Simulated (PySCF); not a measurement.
# C7H6F2O: a tour of settings

Aim: see how C7H6F2O (`COc1cccc(F)c1F`) answers to the choice of functional, basis, grid and SCF options.

Computed with PySCF 2.14.0, with density-fitted response routines of our own, on a single molecule in the gas phase. Atoms are numbered from 0 throughout.

### 1 Starting geometry

16 atoms, charge 0, multiplicity 1; geometry from: GFN2-xTB.

Bonds of the start (Å): C0–O1 1.41, O1–C2 1.35, C2–C3 1.39, C3–C4 1.39, C4–C5 1.38, C5–C6 1.39, C6–F7 1.34, C6–C8 1.38, C8–F9 1.34, C8–C2 1.40, C0–H10 1.09, C0–H11 1.09, C0–H12 1.09, C3–H13 1.08, C4–H14 1.08, C5–H15 1.08.

### 2 Nuclear shieldings: PBE0/pcSseg-1

Job settings and geometry (Å):

```
{"job": {"kind": "nmr", "xc": "PBE0", "basis": "pcSseg-1"}, "charge": 0, "multiplicity": 1}
C     -2.683859    -0.301463    -0.156545
O     -1.693577     0.678988    -0.356186
C     -0.401269     0.345735    -0.139772
C      0.058629    -0.903089     0.266869
C      1.411583    -1.129529     0.458175
C      2.338783    -0.127516     0.251664
C      1.890650     1.118968    -0.153762
F      2.779537     2.105428    -0.360165
C      0.542192     1.361573    -0.349410
F      0.120932     2.575654    -0.743444
H     -2.546809    -1.151287    -0.832058
H     -2.695443    -0.652775     0.879665
H     -3.628499     0.189778    -0.381412
H     -0.638219    -1.707323     0.435447
H      1.743546    -2.106095     0.773583
H      3.394226    -0.288104     0.395939
```

Level: GIAO PBE0/pcSseg-1 NMR shielding, non-relativistic, gas phase.

Launch:

```sh
$ OMP_NUM_THREADS=1 python probes_run.py task.json out
```

The driver reads the jobs from task.json and runs them one after another.

Log:

```text
coarse grid: 14584 points
cycle   1  E = -544.4079333554  dE =  1.873e+00  |g| = 7.509e-01  |ddm| = 3.951e+00
cycle   2  E = -544.2819017607  dE =  1.260e-01  |g| = 1.134e+00  |ddm| = 1.579e+00
cycle   3  E = -544.5067906656  dE = -2.249e-01  |g| = 1.108e-01  |ddm| = 9.819e-01
cycle   4  E = -544.5093637082  dE = -2.573e-03  |g| = 3.753e-02  |ddm| = 1.306e-01
cycle   5  E = -544.5096833409  dE = -3.196e-04  |g| = 1.064e-02  |ddm| = 3.987e-02
cycle   6  E = -544.5097055839  dE = -2.224e-05  |g| = 4.518e-03  |ddm| = 1.243e-02
cycle   7  E = -544.5097107197  dE = -5.136e-06  |g| = 1.050e-03  |ddm| = 4.913e-03
final grid: 145104 points
cycle   8  E = -544.5913201082  dE = -4.534e-05  |g| = 1.191e-02  |ddm| = 5.209e-02
cycle   9  E = -544.5912854938  dE =  3.461e-05  |g| = 1.849e-02  |ddm| = 2.287e-02
cycle  10  E = -544.5913474083  dE = -6.191e-05  |g| = 1.672e-03  |ddm| = 1.532e-02
cycle  11  E = -544.5913480307  dE = -6.225e-07  |g| = 3.029e-04  |ddm| = 1.982e-03
cycle  12  E = -544.5913480452  dE = -1.448e-08  |g| = 1.867e-04  |ddm| = 4.548e-04
cycle  13  E = -544.5913480534  dE = -8.182e-09  |g| = 3.708e-05  |ddm| = 1.942e-04
cycle  14  E = -544.5913480537  dE = -3.083e-10  |g| = 1.173e-05  |ddm| = 4.171e-05
converged SCF energy = -544.5913480537

GIAO shielding tensors (ppm)
atom      isotropic    diamagn.    paramagn.     s11        s22        s33       span
  0 C      130.593     245.499    -114.907    101.306    111.382    179.091     77.785
  1 O      242.112     394.362    -152.250    145.446    259.684    321.206    175.760
  2 C       29.352     257.799    -228.448    -30.363      5.243    113.174    143.536
  3 C       77.112     258.968    -181.857     -9.371     61.170    179.535    188.906
  4 C       59.213     254.807    -195.594    -48.389     45.434    180.593    228.982
  5 C       71.852     258.618    -186.766    -11.017     61.289    165.283    176.299
  6 C       24.976     255.269    -230.293    -37.065     22.839     89.155    126.220
  7 F      315.158     474.428    -159.269    243.545    290.766    411.165    167.619
  8 C       35.557     247.433    -211.876     -3.751     17.734     92.687     96.438
  9 F      341.776     471.260    -129.484    276.856    282.286    466.187    189.331
 10 H       27.966      29.484      -1.518     24.521     25.352     34.025      9.504
 11 H       27.973      29.502      -1.529     24.527     25.377     34.015      9.488
 12 H       27.256      27.488      -0.231     22.666     25.883     33.221     10.555
 13 H       25.107      33.675      -8.569     20.774     25.101     29.445      8.671
 14 H       24.487      30.785      -6.299     20.880     25.607     26.973      6.092
 15 H       24.683      29.161      -4.479     21.134     25.702     27.211      6.077
```

Wall time 31 s (1 thread of Arm Neoverse V1, shared host); peak memory 0.87 GiB.

The references, computed at this level on geometries of the same kind, shield at (ppm): 1H TMS 31.72, 13C TMS 186.9, 19F CFCl3 170.9, 17O H2O 336.1. Their shielding less the atom's gives the shift. The references are single molecules in the gas phase, so shifts against H2O, NH3, PH3, H3PO4 or CFCl3 are not on the usual liquid scales and can be off by tens of ppm. Atoms listed in one row are averaged.

```
        atoms                              environment  σ (ppm)  δ (ppm)  δ scaled to CDCl3
           C6         aromatic carbon bearing fluorine     25.0    161.9              156.1
           C2           aromatic carbon bearing oxygen     29.4    157.6              151.9
           C8         aromatic carbon bearing fluorine     35.6    151.4              145.8
           C4                              aromatic CH     59.2    127.7              122.7
           C5                              aromatic CH     71.9    115.1              110.4
           C3                              aromatic CH     77.1    109.8              105.3
           C0                methyl carbon bonded to O    130.6     56.3               53.1
          H14               hydrogen on an aromatic CH    24.49     7.23               6.92
          H15               hydrogen on an aromatic CH    24.68     7.03               6.74
          H13               hydrogen on an aromatic CH    25.11     6.61               6.34
H10, H11, H12  hydrogen on a methyl carbon bonded to O    27.73     3.99               3.86
           O1                             ether oxygen    242.1     94.0                  –
           F7                            aryl fluorine    315.2   -144.2                  –
           F9                            aryl fluorine    341.8   -170.8                  –
```

The scaled column applies a straight-line fit of computed shieldings to shifts measured in CDCl3; 19F shifts take a fit of their own (root-mean-square error 0.16 ppm for H, 1.9 ppm for C).

Charges from the same density, by scheme (e):

```csv
atoms,Mulliken,IAO,Hirshfeld,ESP fit
C0,-0.04,-0.21,-0.03,-0.18
O1,-0.47,-0.31,-0.11,-0.27
C2,0.14,0.18,0.06,0.37
C3,-0.14,-0.23,-0.08,-0.40
C4,-0.05,-0.14,-0.05,-0.08
C5,-0.14,-0.21,-0.08,-0.44
C6,0.27,0.26,0.07,0.35
F7,-0.27,-0.26,-0.08,-0.17
C8,0.30,0.23,0.05,0.01
F9,-0.26,-0.25,-0.08,-0.15
```

Mayer bond orders: C0–O1 0.90, O1–C2 1.06, C2–C3 1.37, C3–C4 1.44, C4–C5 1.44, C5–C6 1.42, C6–F7 0.90, C6–C8 1.40, C8–F9 0.95, C8–C2 1.30.

Ring of atoms C2, C3, C4, C5, C6, C8: NICS(0) -12.6, NICS(1) -11.4, NICS(1)zz -25.9 ppm (means of both faces).

### 3 Ultraviolet spectrum: PBE0/def2-SVPD

The job, as its differences from that of step 2:

```diff
@@ -1,2 +1,2 @@
-{"job": {"kind": "nmr", "xc": "PBE0", "basis": "pcSseg-1"}, "charge": 0, "multiplicity": 1}
+{"job": {"kind": "uv", "xc": "PBE0", "basis": "def2-SVPD", "nstates": 6, "ntriplets": 2}, "charge": 0, "multiplicity": 1}
 C     -2.683859    -0.301463    -0.156545
```

With the program's defaults for keys left out, this is: TDDFT PBE0/def2-SVPD, vertical, gas phase, core orbitals frozen in the response.

Log:

```text
coarse grid: 14584 points
cycle   1  E = -544.1035259845  dE =  1.785e+00  |g| = 6.986e-01  |ddm| = 1.015e+01
cycle   2  E = -543.9875621594  dE =  1.160e-01  |g| = 1.052e+00  |ddm| = 3.004e+00
cycle   3  E = -544.1945755983  dE = -2.070e-01  |g| = 1.065e-01  |ddm| = 1.728e+00
cycle   4  E = -544.1970056332  dE = -2.430e-03  |g| = 3.683e-02  |ddm| = 3.908e-01
cycle   5  E = -544.1973275529  dE = -3.219e-04  |g| = 1.026e-02  |ddm| = 1.220e-01
cycle   6  E = -544.1973479413  dE = -2.039e-05  |g| = 4.831e-03  |ddm| = 3.599e-02
cycle   7  E = -544.1973541584  dE = -6.217e-06  |g| = 9.507e-04  |ddm| = 1.331e-02
final grid: 145104 points
cycle   8  E = -544.2786084756  dE = -4.790e-05  |g| = 1.101e-02  |ddm| = 3.193e-01
cycle   9  E = -544.2785773757  dE =  3.110e-05  |g| = 1.711e-02  |ddm| = 5.677e-02
cycle  10  E = -544.2786330809  dE = -5.571e-05  |g| = 1.583e-03  |ddm| = 2.999e-02
cycle  11  E = -544.2786336698  dE = -5.889e-07  |g| = 3.052e-04  |ddm| = 3.937e-03
cycle  12  E = -544.2786336860  dE = -1.623e-08  |g| = 1.812e-04  |ddm| = 1.364e-03
cycle  13  E = -544.2786336940  dE = -7.937e-09  |g| = 3.777e-05  |ddm| = 4.684e-04
cycle  14  E = -544.2786336943  dE = -3.333e-10  |g| = 1.100e-05  |ddm| = 1.169e-04
converged SCF energy = -544.2786336943

Static polarisability (au): isotropic 86.267, principal 53.555 91.950 113.297

Singlet excitations
state   eV       nm        f      main configurations
  1   5.3157    233.2   0.00879   H->L 0.42, H->L+1 0.24, H-1->L+1 0.18
  2   5.9313    209.0   0.08376   H->L+1 0.42, H->L 0.33, H-1->L 0.17
  3   6.1601    201.3   0.00194   H->L+2 0.71, H->L+3 0.26
  4   6.4898    191.0   0.00529   H->L+3 0.69, H->L+2 0.27
  5   6.6300    187.0   0.00233   H-1->L+2 0.72, H-1->L+3 0.23
  6   6.7788    182.9   0.38687   H-1->L+1 0.38, H-1->L 0.23, H->L+1 0.17

Triplet excitations (Tamm-Dancoff, eV): 4.0347 4.5759
```

It took 58 s on 1 thread of Arm Neoverse V1, shared host; peak memory 1 GiB.

Frontier orbitals and where they lie:

| orbital | eV | atoms |
| --- | --- | --- |
| HOMO−3 | -9.95 | O1 42 %, C0 15 %, C2 9 % |
| HOMO−2 | -9.63 | O1 26 %, C5 15 %, C4 14 % |
| HOMO−1 | -7.41 | C3 21 %, C6 20 %, C8 14 % |
| HOMO | -6.91 | O1 21 %, C5 18 %, C2 15 % |
| LUMO | -0.39 | C4 25 %, C8 18 %, C3 12 % |
| LUMO+1 | -0.24 | C2 19 %, C6 19 %, C5 16 % |
| LUMO+2 | 0.54 | C8 11 %, H13 11 %, C6 8 % |

With each of the 6 states as a Gaussian band of 0.4 eV half-width at 1/e, the curve within the window shown has maxima at 183 nm (ε 16,000) L/(mol cm). Beyond the last state computed it falls off for lack of states. The curve at chosen wavelengths:

```json
{"nm": "175", "ε (L/mol/cm)": "8978"}
{"nm": "178", "ε (L/mol/cm)": "12878"}
{"nm": "182", "ε (L/mol/cm)": "15814"}
{"nm": "185", "ε (L/mol/cm)": "15371"}
{"nm": "189", "ε (L/mol/cm)": "12077"}
{"nm": "192", "ε (L/mol/cm)": "9010"}
{"nm": "196", "ε (L/mol/cm)": "5837"}
{"nm": "199", "ε (L/mol/cm)": "4539"}
{"nm": "203", "ε (L/mol/cm)": "3908"}
{"nm": "206", "ε (L/mol/cm)": "3801"}
{"nm": "210", "ε (L/mol/cm)": "3617"}
{"nm": "213", "ε (L/mol/cm)": "3299"}
{"nm": "217", "ε (L/mol/cm)": "2669"}
{"nm": "220", "ε (L/mol/cm)": "2147"}
{"nm": "224", "ε (L/mol/cm)": "1522"}
{"nm": "227", "ε (L/mol/cm)": "1155"}
{"nm": "231", "ε (L/mol/cm)": "806"}
{"nm": "234", "ε (L/mol/cm)": "626"}
{"nm": "238", "ε (L/mol/cm)": "457"}
{"nm": "241", "ε (L/mol/cm)": "363"}
{"nm": "245", "ε (L/mol/cm)": "263"}
{"nm": "248", "ε (L/mol/cm)": "203"}
{"nm": "252", "ε (L/mol/cm)": "137"}
{"nm": "255", "ε (L/mol/cm)": "99"}
{"nm": "259", "ε (L/mol/cm)": "62"}
{"nm": "262", "ε (L/mol/cm)": "42"}
```

Further results of this job:

| property | computed |
| --- | --- |
| dipole moment (D) | 4.00 |
| polarisability (Å³) | 12.78 |
| HOMO–LUMO gap (eV) | 6.52 |
| −ε(HOMO) (eV) | 6.91 |

### 4 Excited states and response: BP86/6-31G*

The job, as its differences from that of step 3:

```diff
@@ -1,2 +1,2 @@
-{"job": {"kind": "uv", "xc": "PBE0", "basis": "def2-SVPD", "nstates": 6, "ntriplets": 2}, "charge": 0, "multiplicity": 1}
+{"job": {"kind": "uv", "xc": "BP86", "basis": "6-31G*", "nstates": 12, "ntriplets": 2, "tda": false, "grid": 0, "scf": {"max_cycle": 95}}, "charge": 0, "multiplicity": 1}
 C     -2.683859    -0.301463    -0.156545
```

With the program's defaults for keys left out, this is: TDDFT BP86/6-31G*, vertical, gas phase, core orbitals frozen in the response.

Log:

```text
final grid: 14584 points
cycle   1  E = -545.1432175116  dE =  1.583e+00  |g| = 8.645e-01  |ddm| = 4.341e+00
cycle   2  E = -544.7749783229  dE =  3.682e-01  |g| = 1.632e+00  |ddm| = 2.341e+00
cycle   3  E = -545.2721701809  dE = -4.972e-01  |g| = 2.678e-01  |ddm| = 1.636e+00
cycle   4  E = -545.2899350124  dE = -1.776e-02  |g| = 6.247e-02  |ddm| = 3.389e-01
cycle   5  E = -545.2905564847  dE = -6.215e-04  |g| = 4.029e-02  |ddm| = 1.010e-01
cycle   6  E = -545.2909832223  dE = -4.267e-04  |g| = 9.295e-03  |ddm| = 5.100e-02
cycle   7  E = -545.2910014234  dE = -1.820e-05  |g| = 4.830e-03  |ddm| = 1.391e-02
cycle   8  E = -545.2910078142  dE = -6.391e-06  |g| = 6.580e-04  |ddm| = 5.204e-03
cycle   9  E = -545.2910078858  dE = -7.160e-08  |g| = 3.050e-04  |ddm| = 9.982e-04
cycle  10  E = -545.2910079097  dE = -2.397e-08  |g| = 1.084e-04  |ddm| = 4.306e-04
cycle  11  E = -545.2910079115  dE = -1.787e-09  |g| = 7.104e-05  |ddm| = 1.660e-04
cycle  12  E = -545.2910079125  dE = -9.429e-10  |g| = 4.856e-06  |ddm| = 6.851e-05
converged SCF energy = -545.2910079125

Static polarisability (au): isotropic 74.310, principal 35.213 82.616 105.100

Singlet excitations
state   eV       nm        f      main configurations
  1   4.9968    248.1   0.00569   H->L 0.34, H->L+1 0.31, H-1->L 0.23
  2   5.6304    220.2   0.08411   H->L 0.47, H->L+1 0.29, H-1->L 0.15
  3   6.1271    202.4   0.00061   H->L+2 0.99
  4   6.3904    194.0   0.22028   H-1->L+1 0.46, H->L+1 0.17, H-1->L 0.12
  5   6.5696    188.7   0.00182   H-1->L+2 0.99
  6   6.6172    187.4   0.51891   H-1->L 0.43, H-1->L+1 0.26, H->L+1 0.18
  7   7.3042    169.7   0.00724   H->L+3 0.68, H-3->L 0.32
  8   7.3161    169.5   0.00216   H-3->L 0.67, H->L+3 0.32
  9   7.4840    165.7   0.00009   H-3->L+1 0.98
 10   7.6082    163.0   0.00005   H-4->L 0.99
 11   7.6667    161.7   0.22058   H-2->L 0.49, H-2->L+1 0.27
 12   7.7383    160.2   0.00122   H-1->L+3 0.99

Triplet excitations (Tamm-Dancoff, eV): 4.0496 4.4151
```

Run time: 29 s. Hardware: 1 thread of Arm Neoverse V1, shared host; peak memory 0.52 GiB.

A normal end doesn't make this result sound: grid level 0 is too coarse. Its HOMO lies at -5.35 eV, against -6.91 eV in step 3 (PBE0/def2-SVPD), a different level, so the two don't compare directly.

(Part 1 of 2 ends here.)
